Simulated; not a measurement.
## C3H2S, SMILES C=C=C=S: an atomisation energy, step by step

Computed with an electronic-structure code, Python API.

Notebook, run cell by cell (the value of a cell's last expression is shown):

In [1]:
```python
from collections import Counter

import dft as az
```

In [2]:
```python
def single_point(molecule, charge=0, unpaired=0):
    calc = molecule.calculation().basis(gaussian="def2-TZVP").functional("pbe")
    if charge:
        calc = calc.charge(charge)
    if unpaired:
        calc = calc.spin("collinear", total=unpaired)
    report = calc.run().report
    if report["published_state_doubts"]:
        print("  doubts:", report["published_state_doubts"])
    return report["free_energy_ev"]
```

In [3]:
```python
GEOMETRY = """
C     0.35150    1.03960    0.27450
C    -0.04710   -0.13470   -0.03500
C    -0.39650   -1.25480   -0.32230
S    -0.76930   -2.92910   -0.72280
H     0.11750    1.48110    1.23380
H     0.78590    1.73390   -0.47440
"""
```

In [4]:
```python
mol = az.Crystal.molecule()
for line in GEOMETRY.strip().splitlines():
    symbol, *xyz = line.split()
    mol = mol.atom(symbol, [float(v) for v in xyz])
```

In [5]:
```python
# unpaired electrons of the ground-state atoms
unpaired = {"C": 2, "S": 2, "H": 1}
counts = Counter(site.symbol for site in mol.cartesian_sites)
atom_energy = {s: single_point(az.Crystal.molecule().atom(s, (0, 0, 0)), 0, unpaired[s]) for s in counts}
whole = single_point(mol, 0, 0)
for s, e in atom_energy.items():
    print(f"{s:2s} x{counts[s]}  {e:14.5f} eV")
print(f"C3H2S: {whole:.5f} eV")
split = sum(counts[s] * e for s, e in atom_energy.items()) - whole
print(f"atomisation energy (no zero-point term): {96.485332 * split:.1f} kJ/mol, {split / sum(counts.values()):.3f} eV an atom")
```
```text
C  x3     -1028.48074 eV
S  x1    -10828.45365 eV
H  x2       -13.59523 eV
C3H2S: -13968.55078 eV
atomisation energy (no zero-point term): 2649.9 kJ/mol, 4.577 eV an atom
```

2649.9 kJ/mol from the electronic energies, without the zero-point term.

Notes:
- Total energies depend on the basis set; only differences at equal settings carry meaning.
- The geometry is a force-field or estimated start, not a minimum of this method, and the basis set is short of its limit. All parts are taken at fixed geometry, without zero-point energy.
- This functional overbinds, so such energies come out a few per cent too high (LDA far more).
- Wall time of the script: 4.5 s on 1 thread of Arm Neoverse V1, on a shared host, peak memory 0.2 GiB.
